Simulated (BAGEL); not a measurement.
**HF/cc-pVDZ (density fitting with qzvpp-jkfit) run of C2H4BFN− (SMILES [BH3-]C(F)C#N)**

Aim: the vertical ionisation energy of C2H4BFN− at HF/cc-pVDZ (density fitting with qzvpp-jkfit), from 2 runs. 

Program for the calculation: BAGEL 1.2.2.

### Step 1. Starting point

C2H4BFN−: 9 atoms, total charge -1, spin state singlet. SMILES: `[BH3-]C(F)C#N`. Geometry: relaxed at GFN2-xTB.

Bond lengths: B1–C2 1.686 Å, C2–F3 1.415 Å, C2–C4 1.420 Å, C4–N5 1.153 Å, B1–H6 1.213 Å, B1–H7 1.209 Å, B1–H8 1.206 Å, C2–H9 1.099 Å. Some angles: B1–C2–F3 113.7°, B1–C2–C4 109.9°, F3–C2–C4 109.3°, C2–C4–N5 177.2°, B1–C2–H9 109.5°, F3–C2–H9 105.0°, C4–C2–H9 109.3°, C2–B1–H6 106.2°, C2–B1–H7 107.1°, C2–B1–H8 110.0°.

### Step 2. A single-point energy at HF/cc-pVDZ (density fitting with qzvpp-jkfit)

Contents of input.json:

```json
{ "bagel" : [

{
  "title" : "molecule",
  "basis" : "cc-pvdz.json",
  "df_basis" : "qzvpp-jkfit",
  "angstrom" : true,
  "geometry" : [
    { "atom" : "B", "xyz" : [      -0.479790,      -0.930760,      -0.336810 ] },
    { "atom" : "C", "xyz" : [       0.457770,       0.225470,       0.455810 ] },
    { "atom" : "F", "xyz" : [       1.850390,      -0.003100,       0.350120 ] },
    { "atom" : "C", "xyz" : [       0.154470,       1.519770,      -0.043480 ] },
    { "atom" : "N", "xyz" : [      -0.136530,       2.548170,      -0.475450 ] },
    { "atom" : "H", "xyz" : [      -1.636410,      -0.637310,      -0.116920 ] },
    { "atom" : "H", "xyz" : [      -0.211420,      -2.003380,       0.152660 ] },
    { "atom" : "H", "xyz" : [      -0.243940,      -0.911650,      -1.519040 ] },
    { "atom" : "H", "xyz" : [       0.245470,       0.192800,       1.533130 ] }
  ]
},

{ "title" : "hf", "charge" : -1 },

{ "title" : "print", "file" : "orbitals.molden", "orbitals" : true }

]}
```

The basis set cc-pVDZ is read from a file made from the Basis Set Exchange's data (not shown).

The run is started by

```sh
BAGEL_NUM_THREADS=1 BAGEL input.json > input.out
```

Output:

```text
* using 1 threads per process

  ===============================================================
  ===============================================================

  *** Geometry ***

  { "atom" : "B", "xyz" : [     -0.906672,     -1.758881,     -0.636479 ] },
  { "atom" : "C", "xyz" : [      0.865060,      0.426077,      0.861356 ] },
  { "atom" : "F", "xyz" : [      3.496730,     -0.005858,      0.661631 ] },
  { "atom" : "C", "xyz" : [      0.291906,      2.871949,     -0.082165 ] },
  { "atom" : "N", "xyz" : [     -0.258004,      4.815343,     -0.898470 ] },
  { "atom" : "H", "xyz" : [     -3.092367,     -1.204341,     -0.220947 ] },
  { "atom" : "H", "xyz" : [     -0.399526,     -3.785840,      0.288486 ] },
  { "atom" : "H", "xyz" : [     -0.460980,     -1.722769,     -2.870570 ] },
  { "atom" : "H", "xyz" : [      0.463871,      0.364339,      2.897196 ] },

  Number of auxiliary basis functions:      451

  Since a DF basis is specified, we compute 2- and 3-index integrals:
    o Being stored without compression. Storage requirement is 0.029 GB

  Number of basis functions:       90
  Number of electrons      :       37

    * METHOD: MOLECULE                             0.19

  *** RHF ***

  === Nuclear Repulsion ===
   145.6877727513

      * DIIS with orbital gradients will be used.

  === RHF iteration (cc-pvdz.json) ===
      0       -256.39896006          0.01684047           0.05
      1       -256.55563180          0.01217458           0.05
      2       -256.63832232          0.00238105           0.05
      3       -256.64238696          0.00090318           0.05
      4       -256.64295998          0.00018488           0.05
      5       -256.64299576          0.00007111           0.05
      6       -256.64300184          0.00002767           0.05
      7       -256.64300334          0.00001076           0.05
      8       -256.64300354          0.00000642           0.05
      9       -256.64300362          0.00000347           0.05
     10       -256.64300364          0.00000161           0.05
     11       -256.64300365          0.00000048           0.05
     12       -256.64300365          0.00000022           0.06
     13       -256.64300365          0.00000008           0.05
     14       -256.64300365          0.00000004           0.05
     15       -256.64300365          0.00000002           0.05
     16       -256.64300365          0.00000001           0.05
     17       -256.64300365          0.00000001           0.05
    * SCF iteration converged.

    * Permanent dipole moment:
           (   -0.929927,    -0.869397,    -1.051172) a.u.

    * METHOD: HF                                   1.01

    * METHOD: PRINT                                0.02

  ===============================================================
```

Run time: 1.5 s. Hardware: 1 thread of Arm Neoverse V2, shared host; peak memory 0.11 GiB.

### Step 3. Doublet neutral C2H4BFN, same level

Contents of input.json:

```json
{ "bagel" : [

{
  "title" : "molecule",
  "basis" : "cc-pvdz.json",
  "df_basis" : "qzvpp-jkfit",
  "angstrom" : true,
  "geometry" : [
    { "atom" : "B", "xyz" : [   -0.479790,   -0.930760,   -0.336810 ] },
    { "atom" : "C", "xyz" : [    0.457770,    0.225470,    0.455810 ] },
    { "atom" : "F", "xyz" : [    1.850390,   -0.003100,    0.350120 ] },
    { "atom" : "C", "xyz" : [    0.154470,    1.519770,   -0.043480 ] },
    { "atom" : "N", "xyz" : [   -0.136530,    2.548170,   -0.475450 ] },
    { "atom" : "H", "xyz" : [   -1.636410,   -0.637310,   -0.116920 ] },
    { "atom" : "H", "xyz" : [   -0.211420,   -2.003380,    0.152660 ] },
    { "atom" : "H", "xyz" : [   -0.243940,   -0.911650,   -1.519040 ] },
    { "atom" : "H", "xyz" : [    0.245470,    0.192800,    1.533130 ] }
  ]
},
{
  "title" : "uhf",
  "nopen" : 1
},
{
  "title" : "print",
  "file" : "orbitals.molden",
  "orbitals" : true
}

]}
```

The basis set cc-pVDZ is read from a file made from the Basis Set Exchange's data (not shown).

The run is started by

```sh
BAGEL_NUM_THREADS=1 BAGEL input.json > input.out
```

Output:

```text
* using 1 threads per process

  ===============================================================
  ===============================================================

  *** Geometry ***

  { "atom" : "B", "xyz" : [     -0.906672,     -1.758881,     -0.636479 ] },
  { "atom" : "C", "xyz" : [      0.865060,      0.426077,      0.861356 ] },
  { "atom" : "F", "xyz" : [      3.496730,     -0.005858,      0.661631 ] },
  { "atom" : "C", "xyz" : [      0.291906,      2.871949,     -0.082165 ] },
  { "atom" : "N", "xyz" : [     -0.258004,      4.815343,     -0.898470 ] },
  { "atom" : "H", "xyz" : [     -3.092367,     -1.204341,     -0.220947 ] },
  { "atom" : "H", "xyz" : [     -0.399526,     -3.785840,      0.288486 ] },
  { "atom" : "H", "xyz" : [     -0.460980,     -1.722769,     -2.870570 ] },
  { "atom" : "H", "xyz" : [      0.463871,      0.364339,      2.897196 ] },

  Number of auxiliary basis functions:      451

  Since a DF basis is specified, we compute 2- and 3-index integrals:
    o Being stored without compression. Storage requirement is 0.029 GB

  Number of basis functions:       90
  Number of electrons      :       37

    * METHOD: MOLECULE                             0.19

  *** Open-shell HF ***

  === Nuclear Repulsion ===
   145.6877727513

      * DIIS with orbital gradients will be used.

  === UHF iteration (cc-pvdz.json) ===
      0       -256.21812338          0.03447325           0.09
      1       -256.33430223          0.03030746           0.09
      2       -256.36145967          0.02660285           0.09
      3       -256.46508332          0.00243213           0.10
      4       -256.46843673          0.00140579           0.10
      5       -256.47028540          0.00091281           0.10
      6       -256.47205844          0.00067603           0.11
      7       -256.47335231          0.00054447           0.10
      8       -256.47455328          0.00043859           0.10
      9       -256.47578253          0.00028715           0.10
[... 31 lines of this table left out ...]
     41       -256.47663630          0.00000002           0.09
     42       -256.47663630          0.00000001           0.09
     43       -256.47663630          0.00000001           0.09
     44       -256.47663630          0.00000001           0.09
    * SCF iteration converged.

    * S^2 (UHF) is 0.9075

    * Permanent dipole moment:
           (   -0.081705,    -0.067070,    -0.900949) a.u.

    * METHOD: UHF                                  4.36

    * METHOD: PRINT                                0.02

  ===============================================================
```

Run time: 4.8 s. Hardware: 1 thread of Arm Neoverse V2, shared host; peak memory 0.11 GiB.

### Step 4. Summary of results

Level: HF/cc-pVDZ (density fitting with qzvpp-jkfit).

| quantity | value |
| --- | --- |
| singlet C2H4BFN−: total energy | -256.64300 Eh |
| singlet C2H4BFN−: HOMO energy | -6.12 eV |
| singlet C2H4BFN−: LUMO energy | 9.24 eV |
| singlet C2H4BFN−: HOMO–LUMO gap (to an unbound level, set by the basis) | 15.36 eV |
| doublet neutral C2H4BFN: total energy | -256.47664 Eh |
| doublet neutral C2H4BFN: dipole moment | 2.31 D |
| doublet neutral C2H4BFN: ⟨S²⟩ | 0.907 |
| vertical detachment energy (to the doublet neutral) | 4.527 eV |

In words: The vertical ionisation energy comes to 4.53 eV (104 kcal/mol). −ε(HOMO) before ionisation, 6.12 eV, is 1.59 eV above this ionisation energy. ⟨S²⟩ (doublet neutral C2H4BFN) is 0.91 where a pure doublet has 0.75: the reference is spin-contaminated.
